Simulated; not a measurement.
# CdSb2C: how the settings move a single-point run

How sensitive is a single-point run of CdSb2C to its settings? A reference run comes first, then one run with altered input. The cell is built on a prototype (ordering on zincblende) and needn't be the phase found in nature.

Computed with an electronic-structure code (reference: DFT, r2SCAN, plane waves, PAW, unless a step's input says otherwise).

2 further runs of the same task are left out: 1 that didn't finish, 1 set aside as unsound or not needed.

**1. Starting point**

The structure is trigonal, space group R3m (No. 160). Conventional cell: a = 3.326 Å, b = 3.326 Å, c = 29.371 Å, α = 90.00°, β = 90.00°, γ = 120.00°. Cd (site symmetry 3m) is surrounded by 6 Cd at 3.33 Å and 4 Sb at 3.39 to 3.71 Å. Around C (site symmetry 3m) lie 4 Sb at 2.18 to 2.19 Å. Sb (site symmetry 3m) is surrounded by 1 C at 2.19 Å. Sb (site symmetry 3m) has 3 C at 2.18 Å as nearest neighbours.

As a file:

```cif
data_structure
_symmetry_space_group_name_H-M 'R3m:H'
_symmetry_Int_Tables_number 160
_cell_length_a 3.3258
_cell_length_b 3.3258
_cell_length_c 29.3711
_cell_angle_alpha 90.000
_cell_angle_beta 90.000
_cell_angle_gamma 120.000
_cell_volume 281.34
loop_
_atom_site_label
_atom_site_type_symbol
_atom_site_symmetry_multiplicity
_atom_site_Wyckoff_symbol
_atom_site_fract_x
_atom_site_fract_y
_atom_site_fract_z
_atom_site_occupancy
Cd1 Cd 3 a 0.00000 0.00000 0.02300 1
C1 C 3 a 0.33333 0.66667 0.17369 1
Sb1 Sb 3 a 0.33333 0.66667 0.24816 1
Sb2 Sb 3 a 0.00000 0.00000 0.13848 1
```

**2. The reference run**

input.yaml

```yaml
crystal:
  lattice:
    - [1.6628773969, 0.9600627127, 9.7903545106]
    - [-1.6628773969, 0.9600627127, 9.7903545106]
    - [0.0, -1.9201254254, 9.7903545106]
  atoms:
    - { symbol: Cd, position: [0.9769956888, -0.0230043112, -0.0230043112] }
    - { symbol: C, position: [0.4929788449, 0.4929788449, 0.4929788449] }
    - { symbol: Sb, position: [0.4185101209, 0.4185101209, 0.4185101209] }
    - { symbol: Sb, position: [0.8615153454, 0.8615153454, 0.8615153454] }
kpoints:
  mp_grid: { grid: [6, 6, 6] }
hamiltonian:
  xc: r2scan
scf:
  occupations: { method: fermi_dirac, width: 0.02 }
  n_extra_bands: 5
output:
  forces: true
  stress: true
  eigenvalues: true
```

Command:

```sh
$ dft run input.yaml --threads 4 --pin off --max-ram 3686MiB --backend cpu --events-out ev --progress --plain --runs-dir out
```

The main lines of its log:

```text
[...]
Basis set: ecut = 500 eV, 2339 PW (Γ), FFT grids on a1−a3, a2−a3, a3, exchange–correlation on 100×100×300 points (64 copies of the dense FFT grid, shifted against one another)
[...]
k-points: 32 of 216 (time reversal used)
[...]
SCF iter   1: F=—  HF=-21515.437751 eV  |F-HF|=—  |Δ(HF+E_count)|=         —  Δρ=6.69e-3  dr2=9.73e-2  dr2_τ=8.43e-2  ethr=1.77e-3  ⟨swp⟩=7.3  Hψ=4561  notcnv=0
preconditioner: auto → Kerker (q_TF=auto, 2.489 Å⁻¹)  [metal: Δε(μ)=0.017 eV  Ē_g=10.135 eV  σ=0.020 eV  W_gap=0.21  n_scr=30 (ndim 8)  ℏωp=19.6 eV  f_vac=0.005  D(μ)=6.89/eV (n_scr^D=64)]
SCF iter   2: F=—  HF=-21515.478571 eV  |F-HF|=—  |Δ(HF+E_count)|=   4.08e-2  Δρ=3.88e-3  dr2=4.40e-2  dr2_τ=6.91e-4  ethr=1.80e-4  ⟨swp⟩=2.1  Hψ=1547  notcnv=0  defer=23
[...]
SCF iter   8: F=—  HF=-21515.478129 eV  |F-HF|=—  |Δ(HF+E_count)|=   1.44e-7  Δρ=1.60e-5  dr2=6.39e-7  dr2_τ=5.12e-9  ethr=5.55e-9  ⟨swp⟩=2.0  Hψ=1562  notcnv=0  defer=23
SCF iter   9: F=-21515.478129 eV  HF=-21515.478129 eV  |F-HF|=2.64e-8  |Δ(HF+E_count)|=   7.59e-8  Δρ=5.52e-6  dr2=6.24e-8  dr2_τ=1.27e-9  ethr=1.85e-10  ⟨swp⟩=7.5  Hψ=4212  notcnv=0
[...]
SCF converged after 9 iterations
Free energy (F): -21515.478129 eV
[...]
E sigma→0 (E₀):  -21515.473765 eV
[...]
Fermi energy:    10.267813 eV
[...]
  P = ⅓ Tr σ = -0.0206 GPa (-0.206 kbar)
[...]
```

Wall time 11 s (4 threads of Arm Neoverse N1, shared host); peak memory 0.56 GiB.

**3. Changed: xc lda**

input.yaml: that of step 2 with these lines changed.

```diff
@@ -13,3 +13,3 @@
 hamiltonian:
-  xc: r2scan
+  xc: lda
 scf:
```

Command:

```sh
$ dft run input.yaml --threads 4 --pin off --max-ram 3686MiB --backend cpu --events-out ev --progress --plain --runs-dir out
```

Standard output, cut to the lines that bear on the results:

```text
Warning: RAYON_NUM_THREADS=4 ignored (pool sized by the plan → 4); use --threads N
[...]
scf.n_extra_bands = 5 over 27 filled bands (N_el = 54.0): the run solves 32 bands
[...]
Pseudopotentials: kind: paw
Pseudopotential: Cd, paw, valence charge 20, recommended cutoff 420 eV (normal), Cd.paw
Pseudopotential: C, paw, valence charge 4, recommended cutoff 420 eV (normal), C.paw
Pseudopotential: Sb, paw, valence charge 15, recommended cutoff 420 eV (normal), Sb.paw
Functional definition: SPW92
[...]
Crystal: 4 atoms, lattice volume = 93.780 Å³
Basis set: ecut = 420 eV, 1875 PW (Γ), FFT grids on a1−a3, a2−a3, a3
Bands: 32, of which v1, the nominal top of the filled ones, is band 27 counted from 1 (26 counted from 0)
Symmetry: 6 space group operations
Space group: R3m (ITA 160), of the structure as read, at distance tolerance 4.5e-5 Å
k-points: 32 of 216 (time reversal used)
[...]
SCF iter   1: F=—  HF=-21029.744885 eV  |F-HF|=—  |Δ(HF+E_count)|=         —  Δρ=9.48e-3  dr2=1.21e-1  ethr=1.77e-3  ⟨swp⟩=6.8  Hψ=4444  notcnv=0
[...]
SCF iter   9: F=-21029.717624 eV  HF=-21029.717624 eV  |F-HF|=6.67e-9  |Δ(HF+E_count)|=   4.46e-8  Δρ=2.84e-6  dr2=1.71e-8  ethr=1.85e-10  ⟨swp⟩=8.2  Hψ=3806  notcnv=0
[...]
SCF converged after 9 iterations
Free energy (F): -21029.717624 eV
[...]
E sigma→0 (E₀):  -21029.713509 eV
Entropy (-TS):   -0.008229 eV (-2.057 meV/atom)
Fermi energy:    9.929428 eV
[...]
--- Forces (eV/Å), atoms counted from 1 ---
  atom   1  Cd     0.00000000    -0.00000000     0.02018297
  atom   2  C      0.00000000    -0.00000000     0.01218172
  atom   3  Sb     0.00000000     0.00000000     0.06991756
  atom   4  Sb     0.00000000     0.00000000    -0.10225656
[...]
--- Stress (GPa, compression-positive) ---
       -2.488197       0.000000       0.000000
        0.000000      -2.488197      -0.000000
       -0.000000      -0.000000      -3.556705
  P = ⅓ Tr σ = -2.8444 GPa (-28.444 kbar)
--- Band table (eV; the first three rows and the last of 32) ---
[...]
```

Wall time 4.1 s (4 threads of Arm Neoverse N1, shared host); peak memory 0.39 GiB.

Total energies don't compare across a change of functional; the pressure goes from 0.0 to -2.8 GPa and the largest force goes from 0.07 to 0.10 eV/Å. At this fixed cell a lower pressure means that this functional prefers a smaller volume than the reference. Cost: 4.1 s against 11 s.

**4. All runs together**

| run | ending | energy change | pressure (GPa) | gap (eV) | force (eV/Å) | cycles | time |
| --- | --- | --- | --- | --- | --- | --- | --- |
| reference | converged | - | 0.0 | 0.00 | 0.07 | 9 | 11 s |
| 1: xc lda | converged | not comparable | -2.8 | 0.00 | 0.10 | 9 | 4.1 s |

Residual by cycle in the longest SCF loop of each run; runs are numbered as in the table. The quantity is the density residual dr2, in eV.

| cycle | reference | run 1 |
| --- | --- | --- |
| 1 | 0.0973 | 0.121 |
| 2 | 0.044 | 0.0293 |
| 3 | 0.00897 | 0.00897 |
| 4 | 0.00234 | 0.00152 |
| 5 | 3.5e-4 | 1.8e-4 |
| 6 | 3.9e-5 | 1.6e-5 |
| 7 | 3.0e-6 | 2.9e-6 |
| 8 | 6.4e-7 | 3.1e-7 |
| 9 | 6.2e-8 | 1.7e-8 |

**Reading.** A change of functional puts the total energy on another scale; the pressure goes from 0.0 to -2.8 GPa and the largest force goes from 0.07 to 0.10 eV/Å. At this fixed cell a lower pressure means that this functional prefers a smaller volume than the reference. Cost: 4.1 s against 11 s.
